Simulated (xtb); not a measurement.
# GFN0-xTB run of C2H5NOSi (SMILES [SiH3]OC1C=N1), part 2 of 2

xtb 6.7.1.

**3. The triplet, same level**

geom.xyz

```xyz
10

Si    -1.59419000    -0.64518000    -0.11193000
O     -0.40297000     0.22013000     0.57318000
C      0.95938000     0.10967000     0.46294000
C      1.69686000     1.06303000    -0.33818000
N      1.77118000     1.26264000     0.90385000
H     -2.73619000     0.00976000     0.49586000
H     -1.55026000    -0.52755000    -1.57349000
H     -1.46150000    -2.06332000     0.23071000
H      1.34723000    -0.88751000     0.64317000
H      1.97045000     1.45833000    -1.28613000
```

On the command line:

```
$ xtb geom.xyz -c 0 -u 2 --gfn 0 --grad --json | tee xtb.out
```

Output:

```text
* xtb version 6.7.1
   ID    Z sym.   atoms
    1   14 Si     1
    2    8 O      2
    3    6 C      3, 4
    4    7 N      5
    5    1 H      6-10

           -------------------------------------------------
          |                Calculation Setup                |
           -------------------------------------------------

          program call               : xtb geom.xyz -c 0 -u 2 --gfn 0 --grad --json
          coordinate file            : geom.xyz
          omp threads                :                     1

           -------------------------------------------------
          |                 G F N 0 - x T B                 |
           -------------------------------------------------

      * Hamiltonian:
        H0-scaling (s, p, d)           2.000000    2.486800    2.270000
        zeta-weighting                 1.000000
      * Dispersion:
        s8                             2.850000
        a1                             0.800000
        a2                             4.600000
        s9                             0.000000
      * Repulsion:
        kExp                           1.500000
        rExp                           1.000000
      * Coulomb:
        alpha                          0.000000
        third order                    atomic
        anisotropic                    false
      * Polar bond correction:
        rad-shift                      0.053700
        strength                      -0.012900
        en-exp                         3.484700
        en-scale                       0.509700

          ...................................................
          :                      SETUP                      :
          :.................................................:
          :  # basis functions                  36          :
          :  # atomic orbitals                  35          :
          :  # shells                           21          :
          :  # electrons                        28          :
          :  electronic temp.          300.0000000     K    :
          :  accuracy                    1.0000000          :
          :  -> integral cutoff          0.2500000E+02      :
          :  -> integral neglect         0.1000000E-07      :
          ...................................................
  Checking positiv definite overlap ...  done.

         #    Occupation            Energy/Eh            Energy/eV
      -------------------------------------------------------------
         1        2.0000           -0.7197151             -19.5844
       ...           ...                  ...                  ...
         9        2.0000           -0.4800063             -13.0616
        10        2.0000           -0.4771388             -12.9836
        11        2.0000           -0.4714177             -12.8279
        12        2.0000           -0.4620392             -12.5727
        13        2.0000           -0.4316196             -11.7450
        14        1.0000           -0.4023607             -10.9488
        15        1.0000           -0.2855377              -7.7699 (HOMO)
        16                         -0.2199361              -5.9848 (LUMO)
        17                         -0.2154575              -5.8629
        18                         -0.2124635              -5.7814
        19                         -0.1316533              -3.5825
        20                         -0.1118213              -3.0428
       ...                                ...                  ...
        35                          0.7568725              20.5955
      -------------------------------------------------------------
                  HL-Gap            0.0656016 Eh            1.7851 eV
             Fermi-level            0.0000000 Eh            0.0000 eV

 EHT (total)                   0 d,  0 h,  0 min,  0.002 sec
 EHT setup                      ...        0 min,  0.000 sec (  2.589%)
 Coordination number            ...        0 min,  0.000 sec (  1.206%)
 EEQ model density              ...        0 min,  0.000 sec (  1.503%)
 D4 Dispersion                  ...        0 min,  0.000 sec (  5.445%)
 Integral evaluation            ...        0 min,  0.000 sec ( 27.798%)
 Cholesky factorization         ...        0 min,  0.000 sec (  1.633%)
 Zeroth order Hamiltonian       ...        0 min,  0.000 sec ( 12.365%)
 Gradient calculation           ...        0 min,  0.001 sec ( 43.301%)

         :::::::::::::::::::::::::::::::::::::::::::::::::::::
         ::                     SUMMARY                     ::
         :::::::::::::::::::::::::::::::::::::::::::::::::::::
         :: total energy             -14.879367838284 Eh    ::
         :: gradient norm              0.204842322367 Eh/a0 ::
         :: HOMO-LUMO gap              1.785110641361 eV    ::
         ::.................................................::
         :: H0 energy                -14.910526574876 Eh    ::
         :: repulsion energy           0.171847078619 Eh    ::
         :: electrostat energy        -0.103312717009 Eh    ::
         :: -> Gsolv                   0.000000000000 Eh    ::
         ::    -> Gsasa                0.000000000000 Eh    ::
         ::    -> Gshift               0.000000000000 Eh    ::
         :: dispersion energy         -0.002466594686 Eh    ::
         :: short-range corr.         -0.034909030332 Eh    ::
         :: add. restraining           0.000000000000 Eh    ::
         :: total charge              -0.000000000000 e     ::
         :::::::::::::::::::::::::::::::::::::::::::::::::::::

           -------------------------------------------------
          |                Property Printout                |
           -------------------------------------------------

    * Orbital Energies and Occupations

         #    Occupation            Energy/Eh            Energy/eV
      -------------------------------------------------------------
         1        2.0000           -0.7197151             -19.5844
       ...           ...                  ...                  ...
         3        2.0000           -0.6122398             -16.6599
         4        2.0000           -0.5991058             -16.3025
         5        2.0000           -0.5903879             -16.0653
         6        2.0000           -0.5515383             -15.0081
         7        2.0000           -0.5268511             -14.3363
         8        2.0000           -0.5059393             -13.7673
         9        2.0000           -0.4800063             -13.0616
        10        2.0000           -0.4771388             -12.9836
        11        2.0000           -0.4714177             -12.8279
        12        2.0000           -0.4620392             -12.5727
        13        2.0000           -0.4316196             -11.7450
        14        1.0000           -0.4023607             -10.9488
        15        1.0000           -0.2855377              -7.7699 (HOMO)
        16                         -0.2199361              -5.9848 (LUMO)
        17                         -0.2154575              -5.8629
        18                         -0.2124635              -5.7814
        19                         -0.1316533              -3.5825
        20                         -0.1118213              -3.0428
        21                         -0.1039635              -2.8290
        22                         -0.1002577              -2.7282
        23                         -0.0977151              -2.6590
        24                         -0.0812643              -2.2113
        25                         -0.0497586              -1.3540
        26                         -0.0330769              -0.9001
       ...                                ...                  ...
        35                          0.7568725              20.5955
      -------------------------------------------------------------
                  HL-Gap            0.0656016 Eh            1.7851 eV
             Fermi-level            0.0000000 Eh            0.0000 eV

     #   Z          covCN         q      C6AA      α(0)
     1  14 Si       3.586     0.589   135.292    21.575
     2   8 O        1.623    -0.548    23.788     6.596
     3   6 C        3.722     0.516    15.345     5.660
     4   6 C        2.817     0.088    27.478     8.561
     5   7 N        1.816    -0.545    35.587     8.871
     6   1 H        0.922    -0.042     3.903     3.090
     7   1 H        0.917    -0.076     4.798     3.426
     8   1 H        0.918    -0.074     4.722     3.398
     9   1 H        0.925    -0.004     3.130     2.767
    10   1 H        0.927     0.096     1.820     2.110

 Mol. C6AA /au·bohr⁶  :       1666.473842
 Mol. C8AA /au·bohr⁸  :      52329.610619
 Mol. α(0) /au        :         66.054285

Wiberg/Mayer (AO) data.
largest (>0.10) Wiberg bond orders for each atom

 ---------------------------------------------------------------------------
     #   Z sym  total        # sym  WBO       # sym  WBO       # sym  WBO
 ---------------------------------------------------------------------------
     1  14 Si   3.839 --     2 O    1.068     8 H    0.895     6 H    0.891
                             7 H    0.888
     2   8 O    2.590 --     3 C    1.234     1 Si   1.068     5 N    0.136
                             4 C    0.100
     3   6 C    3.843 --     2 O    1.234     9 H    0.959     5 N    0.796
                             4 C    0.795
     4   6 C    3.396 --     5 N    1.510    10 H    0.963     3 C    0.795
                             2 O    0.100
     5   7 N    2.505 --     4 C    1.510     3 C    0.796     2 O    0.136
     6   1 H    0.912 --     1 Si   0.891
     7   1 H    0.915 --     1 Si   0.888
     8   1 H    0.910 --     1 Si   0.895
     9   1 H    0.997 --     3 C    0.959
    10   1 H    0.991 --     4 C    0.963
 ---------------------------------------------------------------------------

Topologies differ in total number of bonds
Writing topology from bond orders to xtbtopo.mol

 dipole moment from electron density (au)
     X       Y       Z
  -2.1982  -1.7568  -0.9672  total (Debye):    7.563

           -------------------------------------------------
          | TOTAL ENERGY              -14.879367838284 Eh   |
          | GRADIENT NORM               0.204842322367 Eh/α |
          | HOMO-LUMO GAP               1.785110641361 eV   |
           -------------------------------------------------

------------------------------------------------------------------------
------------------------------------------------------------------------
 total:
 * wall-time:     0 d,  0 h,  0 min,  0.008 sec
 *  cpu-time:     0 d,  0 h,  0 min,  0.008 sec
 * ratio c/w:     1.000 speedup
 SCF:
 * wall-time:     0 d,  0 h,  0 min,  0.002 sec
 *  cpu-time:     0 d,  0 h,  0 min,  0.002 sec
 * ratio c/w:     1.000 speedup
```

Standard error:

```text
normal termination of xtb
```

Wall time 0.025 s (1 thread of Intel Xeon 6975P-C (Granite Rapids), shared host).

**4. Results**

The summary covers parts 1 to 2.

At GFN0-xTB:

```
                                        quantity         value
                           singlet: total energy  -14.99619 Eh
                          singlet: dipole moment        4.05 D
                            singlet: HOMO energy     -10.95 eV
                            singlet: LUMO energy      -7.77 eV
                          singlet: HOMO–LUMO gap       3.18 eV
                      singlet: dispersion energy  -6.48 kJ/mol
               singlet: largest force on an atom    1.224 eV/Å
         singlet: mean polarisability (D4 model)    66.1 bohr³
                           triplet: total energy  -14.87937 Eh
                          triplet: dipole moment        7.56 D
            triplet: HOMO energy (partly filled)      -7.77 eV
                            triplet: LUMO energy      -5.98 eV
                      triplet: dispersion energy  -6.48 kJ/mol
               triplet: largest force on an atom    7.280 eV/Å
         triplet: mean polarisability (D4 model)    66.1 bohr³
vertical energy of the triplet above the singlet      3.179 eV
```

What this shows: The method runs without spin polarisation, so open shells lack the exchange term that lowers high spin: such gaps come out too high and can have the wrong sign. The largest force (singlet) is 1.22 eV/Å: the shape isn't a stationary point for this species at this level. At this shape the triplet lies 3.18 eV (73 kcal/mol) above the singlet.
